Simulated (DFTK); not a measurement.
**ZrB under changes of volume**

One of the cells (12.568 Å³/atom); the others are scaled copies at fixed shape and fractional positions:

```
CELL_PARAMETERS angstrom
0.00000 2.32500 2.32500
2.32500 0.00000 2.32500
2.32500 2.32500 0.00000
ATOMIC_POSITIONS crystal
Zr 0.00000 0.00000 0.00000
B 0.50000 0.50000 0.50000
```

```yaml
Program: DFTK 0.8.2
Functional: PBE
Potentials_or_basis: dojo.nc.sr.pbe.v0_4_1.standard.upf (PBE)
Cutoff: 1034 eV
k_mesh: 10 × 10 × 10
Occupations: fermi-dirac, width 0.05 eV
Spin: no spin polarisation
```

| volume (Å³/atom) | energy over the lowest point (meV/atom) | pressure (GPa) |
| --- | --- | --- |
| 11.814 | 332.04 | 53.9 |
| 12.065 | 253.02 | 46.9 |
| 12.317 | 184.56 | 40.5 |
| 12.568 | 125.80 | 34.6 |
| 12.819 | 75.94 | 29.1 |
| 13.071 | ? | ? |
| 13.322 | 0.00 | 19.6 |

What does the run at 13.071 Å³/atom give?

Energy over the lowest point 34.23 meV/atom; pressure 24.2 GPa.

Worked out: A Birch-Murnaghan fit of order 3 (a polynomial in V^(-2/3)) to the other rows has no minimum within the range. It gives 34.15 meV/atom at 13.071 Å³/atom, against the run's 34.23, and -dE/dV = 24.1 GPa, against 24.2.

Energies are extrapolated to zero smearing.

Timing: 7 timed runs behind this (PBE single point; inputs of 2 atoms) needed 26 to 34 s of wall time each (median 30 s), on one thread of Intel Xeon Platinum 8488C (Sapphire Rapids). Launch command: `julia --threads=1 run.jl`. The hosts were shared, so the times are rough.
